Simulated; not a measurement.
# ThSb: a line through a two-coordinate scan

How does the energy of ThSb (Fm-3m, No. 225; 2 atoms in the cell) vary with amplitude of mode 5 (162 cm⁻¹), at amplitude of mode 6 (162 cm⁻¹) = 0.000 Å?

Method: DFT PBEsol, scalar-relativistic, plane waves, PAW.

## 1. The structure to begin with

Symmetry: Fm-3m, No. 225, cubic system. The conventional cell has a = 6.294 Å, b = 6.294 Å, c = 6.294 Å, α = 90.00°, β = 90.00°, γ = 90.00°. Th (site symmetry m-3m) has 6 Sb at 3.15 Å as nearest neighbours. Sb (site symmetry m-3m) is surrounded by 6 Th at 3.15 Å.

As a file:

```xyz
2
Lattice="0.0000 3.1471 3.1471 3.1471 0.0000 3.1471 3.1471 3.1471 0.0000" Properties=species:S:1:pos:R:3 pbc="T T T"
Th    3.1471    3.1471    3.1471
Sb    0.0000    0.0000    0.0000
```

It is the result of an earlier relaxation at this level (volume 31.17 Å³/atom; gap on the mesh: none (metal)).

## 2. Plan of the line

The energy is mapped over two normal modes frozen in (zone-centre modes of the cell shown).

First coordinate, amplitude of mode 5 (162 cm⁻¹), largest displacement: 11 values from −0.129 Å. Second coordinate, amplitude of mode 6 (162 cm⁻¹), largest displacement: 11 values from −0.129 Å.

Nothing else is relaxed (the cell and all other modes fixed). Energies count from the relaxed high-symmetry cell. Points are written as (first, second).

The modes come from a phonon run on the reference cell, made beforehand.

The patterns, per unit of each coordinate (Å):

```
atom     x1      y1     z1     x2     y2      z2
 Th1  0.000  -0.525  0.000  0.000  0.000  -0.525
 Sb2  0.000   1.000  0.000  0.000  0.000   1.000
```

## 3. Grid point (−0.129 Å, 0.000 Å)

Input file input.yaml:

```yaml
crystal:
  lattice:
    - [0.0, 3.1471025836, 3.1471025836]
    - [3.1471025836, 0.0, 3.1471025836]
    - [3.1471025836, 3.1471025836, 0.0]
  atoms:
    - { symbol: Th, position: [0.5107546159, 0.4892453841, 0.5107546159] }
    - { symbol: Sb, position: [-0.0204950421, 0.0204950421, -0.0204950421] }
basis:
  ecutwfc: 420
kpoints:
  mp_grid: { grid: [12, 12, 12] }
hamiltonian:
  xc: pbesol
scf:
  occupations: { method: gaussian, width: 0.15 }
output:
  forces: true
  stress: true
  eigenvalues: true
```

Command:

```sh
dft run input.yaml --threads 2 --pin off --max-ram 5120MiB --backend cpu --events-out ev --progress --plain --runs-dir out
```

What it wrote, shortened:

```text
Warning: RAYON_NUM_THREADS=2 ignored (pool sized by the plan → 2); use --threads N
[...]
Pseudopotentials: kind: paw
Pseudopotential: Th, paw, valence charge 12, recommended cutoff 420 eV (normal), Th.paw
Pseudopotential: Sb, paw, valence charge 15, recommended cutoff 420 eV (normal), Sb.paw
Functional definition: PBEsol
[...]
Crystal: 2 atoms, lattice volume = 62.339 Å³
Basis set: ecut = 420 eV, 1243 PW (Γ), exchange–correlation on 60×60×60 points (8 copies of the dense FFT grid, shifted against one another)
Bands: 18, of which v1, the nominal top of the filled ones, is band 14 counted from 1 (13 counted from 0)
Symmetry: 8 space group operations
Space group: I4mm (ITA 107), of the structure as read, at distance tolerance 4.0e-5 Å
k-points: 163 of 1728 (time reversal used)
[...]
SCF iter   1: F=—  HF=-19465.870157 eV  |F-HF|=—  |Δ(HF+E_count)|=         —  Δρ=2.33e-3  dr2=1.69e-3  ethr=1.77e-3  ⟨swp⟩=4.8  Hψ=12736  notcnv=0
[...]
SCF iter   7: F=-19465.868227 eV  HF=-19465.868227 eV  |F-HF|=1.08e-8  |Δ(HF+E_count)|=   6.32e-8  Δρ=5.58e-6  dr2=1.12e-8  ethr=3.70e-10  ⟨swp⟩=6.1  Hψ=13273  notcnv=0
[...]
SCF converged after 7 iterations
Free energy (F): -19465.868227 eV
[...]
E sigma→0 (E₀):  -19465.860503 eV
Entropy (-TS):   -0.015447 eV (-7.723 meV/atom)
Fermi energy:    12.999596 eV
[...]
--- Forces (eV/Å), atoms counted from 1 ---
  atom   1  Th    -0.00000000    -1.60718078     0.00000000
  atom   2  Sb     0.00000000     1.60718434     0.00000000
[...]
--- Stress (GPa, compression-positive) ---
       -0.204849      -0.000000       0.000000
       -0.000000       3.705878       0.000000
        0.000000       0.000000      -0.204849
  P = ⅓ Tr σ = 1.0987 GPa (10.987 kbar)
--- Band table (eV; the first three rows and the last of 163) ---
  k-point 0: bands = ["-27.1270", "-15.5546", "-15.5419", "-15.4995", "-15.4995", "-15.4946", "-4.9423", "-4.9058", "-4.9058", "2.5168", "11.6789", "11.6789", "11.7258", "13.0083", "13.1327", "13.1327", "13.9489", "13.9660"]
[...]
```

Wall time 8.8 s (2 threads of Arm Neoverse V1, shared host); peak memory 0.49 GiB.

That is 154 meV from the zero.

## 4. Grid point (−0.103 Å, 0.000 Å)

Edit input.yaml of step 3 so:

```diff
@@ -6,4 +6,4 @@
   atoms:
-    - { symbol: Th, position: [0.5107546159, 0.4892453841, 0.5107546159] }
-    - { symbol: Sb, position: [-0.0204950421, 0.0204950421, -0.0204950421] }
+    - { symbol: Th, position: [0.5086036927, 0.4913963073, 0.5086036927] }
+    - { symbol: Sb, position: [-0.0163960337, 0.0163960337, -0.0163960337] }
 basis:
```

Command:

```sh
dft run input.yaml --threads 2 --pin off --max-ram 5120MiB --backend cpu --events-out ev --progress --plain --runs-dir out
```

What it wrote, shortened:

```text
Warning: RAYON_NUM_THREADS=2 ignored (pool sized by the plan → 2); use --threads N
[...]
[... 4 set-up lines as earlier in the session ...]
[...]
Crystal: 2 atoms, lattice volume = 62.339 Å³
Basis set: ecut = 420 eV, 1243 PW (Γ), exchange–correlation on 60×60×60 points (8 copies of the dense FFT grid, shifted against one another)
Bands: 18, of which v1, the nominal top of the filled ones, is band 14 counted from 1 (13 counted from 0)
[... 2 set-up lines as earlier in the session ...]
k-points: 163 of 1728 (time reversal used)
[...]
SCF iter   1: F=—  HF=-19465.926536 eV  |F-HF|=—  |Δ(HF+E_count)|=         —  Δρ=2.21e-3  dr2=1.54e-3  ethr=1.77e-3  ⟨swp⟩=4.7  Hψ=12709  notcnv=0
[...]
SCF iter   7: F=-19465.924549 eV  HF=-19465.924549 eV  |F-HF|=6.64e-9  |Δ(HF+E_count)|=   4.31e-8  Δρ=4.37e-6  dr2=6.96e-9  ethr=3.70e-10  ⟨swp⟩=5.8  Hψ=12963  notcnv=0
[...]
SCF converged after 7 iterations
Free energy (F): -19465.924549 eV
[...]
E sigma→0 (E₀):  -19465.916962 eV
Entropy (-TS):   -0.015174 eV (-7.587 meV/atom)
Fermi energy:    13.001177 eV
[...]
--- Forces (eV/Å), atoms counted from 1 ---
  atom   1  Th    -0.00000000    -1.25959720     0.00000000
  atom   2  Sb     0.00000000     1.25959978     0.00000000
[...]
--- Stress (GPa, compression-positive) ---
       -0.128081      -0.000000       0.000000
       -0.000000       2.365567       0.000000
        0.000000       0.000000      -0.128081
  P = ⅓ Tr σ = 0.7031 GPa (7.031 kbar)
--- Band table (eV; the first three rows and the last of 163) ---
  k-point 0: bands = ["-27.1295", "-15.5449", "-15.5369", "-15.4923", "-15.4923", "-15.4892", "-4.9322", "-4.9091", "-4.9091", "2.5161", "11.7369", "11.7369", "11.7680", "13.0053", "13.0892", "13.0892", "13.9495", "13.9632"]
[...]
```

It took 9.2 s on 2 threads of Arm Neoverse V1, shared host; peak memory 0.49 GiB.

That is 97 meV from the zero.

## 5. Grid point (−0.077 Å, 0.000 Å)

Edit input.yaml of step 4 so:

```diff
@@ -6,4 +6,4 @@
   atoms:
-    - { symbol: Th, position: [0.5086036927, 0.4913963073, 0.5086036927] }
-    - { symbol: Sb, position: [-0.0163960337, 0.0163960337, -0.0163960337] }
+    - { symbol: Th, position: [0.5064527695, 0.4935472305, 0.5064527695] }
+    - { symbol: Sb, position: [-0.0122970253, 0.0122970253, -0.0122970253] }
 basis:
```

Command:

```sh
dft run input.yaml --threads 2 --pin off --max-ram 5120MiB --backend cpu --events-out ev --progress --plain --runs-dir out
```

What it wrote, shortened:

```text
Warning: RAYON_NUM_THREADS=2 ignored (pool sized by the plan → 2); use --threads N
[...]
[... 4 set-up lines as earlier in the session ...]
[...]
Crystal: 2 atoms, lattice volume = 62.339 Å³
Basis set: ecut = 420 eV, 1243 PW (Γ), exchange–correlation on 60×60×60 points (8 copies of the dense FFT grid, shifted against one another)
Bands: 18, of which v1, the nominal top of the filled ones, is band 14 counted from 1 (13 counted from 0)
[... 2 set-up lines as earlier in the session ...]
k-points: 163 of 1728 (time reversal used)
[...]
SCF iter   1: F=—  HF=-19465.969557 eV  |F-HF|=—  |Δ(HF+E_count)|=         —  Δρ=2.11e-3  dr2=1.43e-3  ethr=1.77e-3  ⟨swp⟩=4.7  Hψ=12712  notcnv=0
[...]
SCF iter   6: F=-19465.967559 eV  HF=-19465.967559 eV  |F-HF|=7.12e-8  |Δ(HF+E_count)|=   1.03e-7  Δρ=1.43e-5  dr2=9.31e-8  ethr=3.70e-10  ⟨swp⟩=4.9  Hψ=14883  notcnv=0
[...]
SCF converged after 6 iterations
Free energy (F): -19465.967559 eV
[...]
E sigma→0 (E₀):  -19465.960064 eV
Entropy (-TS):   -0.014990 eV (-7.495 meV/atom)
Fermi energy:    13.002643 eV
[...]
--- Forces (eV/Å), atoms counted from 1 ---
  atom   1  Th    -0.00000000    -0.92961843     0.00000000
  atom   2  Sb     0.00000000     0.92961306    -0.00000000
[...]
--- Stress (GPa, compression-positive) ---
       -0.067071      -0.000000       0.000000
       -0.000000       1.332020       0.000000
        0.000000       0.000000      -0.067071
  P = ⅓ Tr σ = 0.3993 GPa (3.993 kbar)
--- Band table (eV; the first three rows and the last of 163) ---
  k-point 0: bands = ["-27.1314", "-15.5370", "-15.5326", "-15.4863", "-15.4863", "-15.4846", "-4.9244", "-4.9115", "-4.9115", "2.5157", "11.7851", "11.7851", "11.8033", "13.0031", "13.0523", "13.0523", "13.9500", "13.9610"]
[...]
```

Run time: 8.5 s. Hardware: 2 threads of Arm Neoverse V1, shared host; peak memory 0.49 GiB.

That is 54 meV from the zero.

## 6. Grid point (−0.052 Å, 0.000 Å)

Edit input.yaml of step 5 so:

```diff
@@ -6,4 +6,4 @@
   atoms:
-    - { symbol: Th, position: [0.5064527695, 0.4935472305, 0.5064527695] }
-    - { symbol: Sb, position: [-0.0122970253, 0.0122970253, -0.0122970253] }
+    - { symbol: Th, position: [0.5043018463, 0.4956981537, 0.5043018463] }
+    - { symbol: Sb, position: [-0.0081980168, 0.0081980168, -0.0081980168] }
 basis:
```

Command:

```sh
dft run input.yaml --threads 2 --pin off --max-ram 5120MiB --backend cpu --events-out ev --progress --plain --runs-dir out
```

What it wrote, shortened:

```text
Warning: RAYON_NUM_THREADS=2 ignored (pool sized by the plan → 2); use --threads N
[...]
[... 4 set-up lines as earlier in the session ...]
[...]
Crystal: 2 atoms, lattice volume = 62.339 Å³
Basis set: ecut = 420 eV, 1243 PW (Γ), exchange–correlation on 60×60×60 points (8 copies of the dense FFT grid, shifted against one another)
Bands: 18, of which v1, the nominal top of the filled ones, is band 14 counted from 1 (13 counted from 0)
[... 2 set-up lines as earlier in the session ...]
k-points: 163 of 1728 (time reversal used)
[...]
SCF iter   1: F=—  HF=-19465.999879 eV  |F-HF|=—  |Δ(HF+E_count)|=         —  Δρ=2.03e-3  dr2=1.36e-3  ethr=1.77e-3  ⟨swp⟩=4.7  Hψ=12698  notcnv=0
[...]
SCF iter   6: F=-19465.997859 eV  HF=-19465.997859 eV  |F-HF|=5.32e-8  |Δ(HF+E_count)|=   8.69e-8  Δρ=1.25e-5  dr2=7.25e-8  ethr=3.70e-10  ⟨swp⟩=4.8  Hψ=14893  notcnv=0
[...]
SCF converged after 6 iterations
Free energy (F): -19465.997859 eV
[...]
E sigma→0 (E₀):  -19465.990414 eV
Entropy (-TS):   -0.014890 eV (-7.445 meV/atom)
Fermi energy:    13.003751 eV
[...]
--- Forces (eV/Å), atoms counted from 1 ---
  atom   1  Th    -0.00000000    -0.61263206    -0.00000000
  atom   2  Sb     0.00000000     0.61263064     0.00000000
[...]
--- Stress (GPa, compression-positive) ---
       -0.022674      -0.000000       0.000000
       -0.000000       0.598028       0.000000
        0.000000       0.000000      -0.022674
  P = ⅓ Tr σ = 0.1842 GPa (1.842 kbar)
--- Band table (eV; the first three rows and the last of 163) ---
  k-point 0: bands = ["-27.1328", "-15.5319", "-15.5300", "-15.4825", "-15.4825", "-15.4817", "-4.9190", "-4.9132", "-4.9132", "2.5155", "11.8215", "11.8215", "11.8298", "13.0014", "13.0241", "13.0241", "13.9503", "13.9595"]
[...]
```

Run time: 8.7 s. Hardware: 2 threads of Arm Neoverse V1, shared host; peak memory 0.49 GiB.

Energy on the map's scale: 24 meV.

## 7. Point (−0.026 Å, 0.000 Å)

Edit input.yaml of step 6 so:

```diff
@@ -6,4 +6,4 @@
   atoms:
-    - { symbol: Th, position: [0.5043018463, 0.4956981537, 0.5043018463] }
-    - { symbol: Sb, position: [-0.0081980168, 0.0081980168, -0.0081980168] }
+    - { symbol: Th, position: [0.5021509232, 0.4978490768, 0.5021509232] }
+    - { symbol: Sb, position: [-0.0040990084, 0.0040990084, -0.0040990084] }
 basis:
```

Command:

```sh
dft run input.yaml --threads 2 --pin off --max-ram 5120MiB --backend cpu --events-out ev --progress --plain --runs-dir out
```

What it wrote, shortened:

```text
Warning: RAYON_NUM_THREADS=2 ignored (pool sized by the plan → 2); use --threads N
[...]
[... 4 set-up lines as earlier in the session ...]
[...]
Crystal: 2 atoms, lattice volume = 62.339 Å³
Basis set: ecut = 420 eV, 1243 PW (Γ), exchange–correlation on 60×60×60 points (8 copies of the dense FFT grid, shifted against one another)
Bands: 18, of which v1, the nominal top of the filled ones, is band 14 counted from 1 (13 counted from 0)
[... 2 set-up lines as earlier in the session ...]
k-points: 163 of 1728 (time reversal used)
[...]
SCF iter   1: F=—  HF=-19466.017896 eV  |F-HF|=—  |Δ(HF+E_count)|=         —  Δρ=1.99e-3  dr2=1.32e-3  ethr=1.77e-3  ⟨swp⟩=4.8  Hψ=12706  notcnv=0
[...]
SCF iter   6: F=-19466.015872 eV  HF=-19466.015872 eV  |F-HF|=4.51e-8  |Δ(HF+E_count)|=   8.27e-8  Δρ=1.14e-5  dr2=6.32e-8  ethr=3.70e-10  ⟨swp⟩=4.8  Hψ=14878  notcnv=0
[...]
SCF converged after 6 iterations
Free energy (F): -19466.015872 eV
[...]
E sigma→0 (E₀):  -19466.008448 eV
Entropy (-TS):   -0.014847 eV (-7.423 meV/atom)
Fermi energy:    13.004423 eV
[...]
--- Forces (eV/Å), atoms counted from 1 ---
  atom   1  Th    -0.00000000    -0.30419859    -0.00000000
  atom   2  Sb     0.00000000     0.30419857     0.00000000
[...]
--- Stress (GPa, compression-positive) ---
        0.004319      -0.000000       0.000000
       -0.000000       0.159335       0.000000
        0.000000       0.000000       0.004319
  P = ⅓ Tr σ = 0.0560 GPa (0.560 kbar)
--- Band table (eV; the first three rows and the last of 163) ---
  k-point 0: bands = ["-27.1336", "-15.5289", "-15.5284", "-15.4802", "-15.4802", "-15.4801", "-4.9157", "-4.9143", "-4.9143", "2.5153", "11.8442", "11.8442", "11.8463", "13.0004", "13.0062", "13.0062", "13.9505", "13.9586"]
[...]
```

Run time: 8.7 s. Hardware: 2 threads of Arm Neoverse V1, shared host; peak memory 0.49 GiB.

On the map this point reads 6 meV.

## 8. The line in numbers

```
amplitude of mode 5 (162 cm⁻¹), largest displacement (Å)  step  energy (meV)  slope (meV per Å)  pressure (GPa)  largest force on an atom (eV/Å)
                                                  −0.129     3           154              −2451            1.10                             1.61
                                                  −0.103     4            97              −1921            0.70                             1.26
                                                  −0.077     5            54              −1417            0.40                             0.93
                                                  −0.052     6            24               −934            0.18                             0.61
                                                  −0.026     7             6               −464            0.06                             0.30
                                                   0.000     –             0                  0            0.01                             0.00
                                                   0.026     –             6                464            0.06                             0.30
                                                   0.052     –            24                934            0.18                             0.61
                                                   0.077     –            54               1417            0.40                             0.93
                                                   0.103     –            97               1921            0.70                             1.26
                                                   0.129     –           154               2451            1.10                             1.61
```

Energies count from the relaxed high-symmetry cell. Rows without a step come from runs not printed here or follow by symmetry. Slopes come from the forces and the stress, not from differences of energies.

In words: Along the line the energy is lowest at 0.000 Å, 0 meV from the zero. Energies and slopes round the minimum, fitted together, put the minimum at 0.0000 Å, with a curvature of about 18000 meV per Å². The highest point, at −0.129 Å, lies 154 meV above the lowest. This is one cut through a surface in two coordinates; it holds the map's lowest point. A rigid map gives upper bounds: relaxing the other coordinates can only lower a point. Spin-orbit coupling is left out, which matters for the bands of Sb, Th.
